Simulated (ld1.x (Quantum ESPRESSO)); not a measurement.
# A TM potential for promethium, from input to tests

Aim: build the potential from the settings below, then test how well it stands in for the atom: other configurations, scattering, ghost states and the plane-wave cutoff that it needs.

The numbers are computed with ld1.x (Quantum ESPRESSO) 7.5 (PBEsol, scalar-relativistic, spin-unpolarised reference atom).

**1. The design**

Typed settings, in words:

* element: promethium (Pm, Z = 61)
* type: norm-conserving Troullier–Martins (Kleinman–Bylander form)
* frozen core: [Kr]
* valence charge: 25
* reference configuration: 4d10 4f5 5s2 5p6 5d0 6s0 6p0 (charge +2)
* partial waves: 5s (bound): rc 2.20 bohr; 5p (bound): rc 2.75 bohr; 4d (bound): rc 0.85 bohr; 4f (bound): rc 1.60 bohr
* local potential: all-electron potential smoothed inside 2.30 bohr (lloc = -1)
* core correction: a·sin(br)/r model core, default radius (core density twice the valence density)

The outer shells as boxes (Hund's rule for the drawing; the calculation is spin-unpolarised):

```
[Kr] core
4d [↑↓][↑↓][↑↓][↑↓][↑↓]
4f [↑ ][↑ ][↑ ][↑ ][↑ ][  ][  ]
5s [↑↓]
5p [↑↓][↑↓][↑↓]
5d [  ][  ][  ][  ][  ]
6s [  ]
6p [  ][  ][  ]
```

The nodes and maxima of the atom's own shells, from an earlier all-electron run, set the scale for the radii.

All-electron outer shells of the reference configuration (PBEsol, scalar-relativistic, ld1.x):

```tsv
shell	level (eV)	outermost node (bohr)	outermost maximum (bohr)
4s	-329.99	0.31	0.55
4p	-249.42	0.31	0.58
4d	-135.67	0.29	0.60
5s	-55.08	0.70	1.29
5p	-35.79	0.75	1.46
4f	-15.22	–	0.64
5d	-13.54	0.86	2.04
6s	-13.42	1.71	3.28
6p	-9.57	2.01	4.01
```

**2. Generating the potential**

Contents of Pm.in:

```
 &input
   title='Pm', zed=61., rel=1, dft='PBESOL', iswitch=3,
   config='[Xe] 4f5 5d0 6s0 6p0',
   nld=4, rlderiv=3.00, eminld=-12.0, emaxld=5.0, deld=0.04
 /
 &inputp
   pseudotype=2, tm=.true., lloc=-1, rcloc=2.30,
   nlcc=.true.,
   file_pseudopw='Pm.UPF', file_wfcaegen='ae.wfc', file_wfcncgen='nc.wfc', file_beta='beta', file_chi='chi'
 /
4
5S  1  0   2.00   0.00  2.20  2.20  0.0
5P  2  1   6.00   0.00  2.75  2.75  0.0
4D  3  2  10.00   0.00  0.85  0.85  0.0
4F  4  3   5.00   0.00  1.60  1.60  0.0
 &test
   configts(1)='4d10 4f5 5s2 5p6 5d0 6s0 6p0'
 /
```

Launch:

```sh
ld1.x < Pm.in > Pm.out
```

The output, Pm.out (without the banner and most projector matrices):

```text
     Program LD1 v.7.5
     --------------------------- All-electron run ----------------------------

     Pm
     scalar relativistic calculation

     atomic number is 61.00
     dft =PBESOL   lsd =0 sic =0 latt =0  beta=0.20 tr2=1.0E-14
     Exchange-correlation= PBESOL
                           (   1   4  10   8   0   0   0)
     mesh =1259 r(mesh) = 100.89962 a.u. xmin = -7.00 dx = 0.01250
     1 Ry =  13.60569312 eV, c = 137.03599908

     n l     nl                  e(Ry)          e(Ha)          e(eV)
     1 0     1S 1( 2.00)     -3308.7633     -1654.3816    -45018.0177
     2 0     2S 1( 2.00)      -538.7873      -269.3937     -7330.5753
     2 1     2P 1( 6.00)      -481.3056      -240.6528     -6548.4957
     3 0     3S 1( 2.00)      -118.2182       -59.1091     -1608.4403
     3 1     3P 1( 6.00)      -100.1720       -50.0860     -1362.9090
     4 0     4S 1( 2.00)       -24.2536       -12.1268      -329.9865
     4 1     4P 1( 6.00)       -18.3321        -9.1660      -249.4209
     3 2     3D 1(10.00)       -75.4294       -37.7147     -1026.2689
     5 0     5S 1( 2.00)        -4.0485        -2.0243       -55.0828
     5 1     5P 1( 6.00)        -2.6305        -1.3153       -35.7901
     4 2     4D 1(10.00)        -9.9719        -4.9859      -135.6741
     4 3     4F 1( 5.00)        -1.1184        -0.5592       -15.2168
     5 2     5D 1( 0.00)        -0.9955        -0.4977       -13.5442
     6 0     6S 1( 0.00)        -0.9866        -0.4933       -13.4230
     6 1     6P 1( 0.00)        -0.7034        -0.3517        -9.5701

     final scf error:  4.9E-15 reached in  33 iterations

     Etot =  -20032.713119 Ry,  -10016.356560 Ha, -272558.947124 eV

     Ekin =   21366.765847 Ry,   10683.382923 Ha,  290709.659140 eV
     Encl =  -48662.301084 Ry,  -24331.150542 Ha, -662084.335213 eV
     Eh   =    7712.308186 Ry,    3856.154093 Ha,  104931.298454 eV
     Exc  =    -449.486068 Ry,    -224.743034 Ha,   -6115.569505 eV

     normalization and overlap integrals

     s(1S/1S) =  1.000000  <r> =   0.0232  <r2> =    0.0007  r(max) =   0.0148
     s(2S/2S) =  1.000000  <r> =   0.0990  <r2> =    0.0116  r(max) =   0.0843
     s(2P/2P) =  1.000000  <r> =   0.0871  <r2> =    0.0093  r(max) =   0.0673
     s(3S/3S) =  1.000000  <r> =   0.2606  <r2> =    0.0776  r(max) =   0.2379
     s(3P/3P) =  1.000000  <r> =   0.2589  <r2> =    0.0777  r(max) =   0.2350
     s(4S/4S) =  1.000000  <r> =   0.5931  <r2> =    0.3970  r(max) =   0.5497
     s(4P/4P) =  1.000000  <r> =   0.6281  <r2> =    0.4487  r(max) =   0.5779
     s(3D/3D) =  1.000000  <r> =   0.2363  <r2> =    0.0657  r(max) =   0.1924
     s(5S/5S) =  1.000000  <r> =   1.4378  <r2> =    2.3243  r(max) =   1.2861
     s(5P/5P) =  1.000000  <r> =   1.6780  <r2> =    3.1900  r(max) =   1.4574
     s(4D/4D) =  1.000000  <r> =   0.6887  <r2> =    0.5507  r(max) =   0.6000
     s(4F/4F) =  1.000000  <r> =   1.0339  <r2> =    1.4468  r(max) =   0.6387
     s(5D/5D) =  1.000000  <r> =   2.5569  <r2> =    7.6082  r(max) =   2.0424
     s(6S/6S) =  1.000000  <r> =   3.6134  <r2> =   14.5829  r(max) =   3.2842
     s(6P/6P) =  1.000000  <r> =   4.4112  <r2> =   21.7656  r(max) =   4.0113

     ------------------------ End of All-electron run ------------------------

     --------------------- Generating NC pseudopotential ---------------------

      Generating local potential from pseudized AE potential:
      Matching radius rcloc =   2.3000

      Local pseudo, rcloc= 2.314 Estimated cut-off energy=     4.40 Ry

      Computing core charge for nlcc:

       r > 0.41 : true rho core
       r < 0.41 : rho core = a sin(br)/r    a=  87.80  b=   5.90

      Integrated core pseudo-charge :  14.38

      Wfc   5S  rcut= 2.201  Using Troullier-Martins method

      Wfc   5P  rcut= 2.757  Using Troullier-Martins method

      Wfc   4D  rcut= 0.851  Using Troullier-Martins method

      Wfc   4F  rcut= 1.591  Using Troullier-Martins method

     ------------------- End of pseudopotential generation -------------------

     [... the all-electron block is printed once more ...]


     Computing logarithmic derivative in   2.99037
     Computing logarithmic derivative in   2.99037
     Computing the partial wave expansion
     R is outside the sphere for l=    0 j= 0.00
     R is outside the sphere for l=    1 j= 0.00
     R is outside the sphere for l=    2 j= 0.00
     R is outside the sphere for l=    3 j= 0.00

     ---------------------- Testing the pseudopotential ----------------------

     Pm
     scalar relativistic calculation

     atomic number is 61.00   valence charge is 25.00
     dft =PBESOL   lsd =0 sic =0 latt =0  beta=0.20 tr2=1.0E-14
     mesh =1259 r(mesh) = 100.89962 xmin = -7.00 dx = 0.01250

     n l     nl             e AE (Ry)        e PS (Ry)    De AE-PS (Ry)
     3 2     4D   1(10.00)       -9.97186       -9.97207        0.00021
     4 3     4F   1( 5.00)       -1.11842       -1.11841       -0.00000
     1 0     5S   1( 2.00)       -4.04851       -4.04851       -0.00000
     2 1     5P   1( 6.00)       -2.63052       -2.63052        0.00000
     4 2     5D   1( 0.00)       -0.99548       -0.80131       -0.19418  !
     2 0     6S   1( 0.00)       -0.98657       -0.96853       -0.01805  !
     3 1     6P   1( 0.00)       -0.70339       -0.69922       -0.00417

     eps = 1.8E-15  iter =  6

     Etot =  -20032.713119 Ry,  -10016.356560 Ha, -272558.947124 eV
     Etotps =  -619.642388 Ry,    -309.821194 Ha,   -8430.664173 eV

     Ekin =     355.576712 Ry,     177.788356 Ha,    4837.867621 eV
     Encl =    -999.252271 Ry,    -499.626136 Ha,  -13595.519752 eV
     Ehrt =     451.754092 Ry,     225.877046 Ha,    6146.427540 eV
     Ecxc =    -103.208626 Ry,     -51.604313 Ha,   -1404.224892 eV
     (Ecc =     -47.330376 Ry,     -23.665188 Ha,    -643.962574 eV)
     Epseu=    -324.512294 Ry,    -162.256147 Ha,   -4415.214691 eV

     ---------------------- End of pseudopotential test ----------------------
```

It took 2.3 s on 1 thread of Neoverse-V1, shared host. This counts the later configuration tests of the new file too.

Partial waves on a coarse radial grid (AE all-electron, PS pseudo):

```csv
r (bohr),4f AE,4f PS
0.138,0.1283,0.0094
0.275,0.5138,0.1206
0.413,0.8266,0.4329
0.550,0.9660,0.8333
0.688,0.9802,1.0940
0.825,0.9294,1.1164
0.963,0.8514,0.9884
1.100,0.7675,0.8315
1.238,0.6856,0.7036
1.375,0.6104,0.6126
1.513,0.5419,0.5419
1.650,0.4811,0.4811
1.788,0.4268,0.4268
1.925,0.3790,0.3790
2.062,0.3367,0.3367
2.200,0.2990,0.2990
2.338,0.2657,0.2657
2.475,0.2363,0.2363
2.613,0.2101,0.2101
2.750,0.1870,0.1870
2.888,0.1665,0.1665
3.025,0.1484,0.1484
3.162,0.1323,0.1323
3.300,0.1180,0.1180
3.438,0.1052,0.1052
3.575,0.0939,0.0939
```

(Part 1 of 2 ends here.)
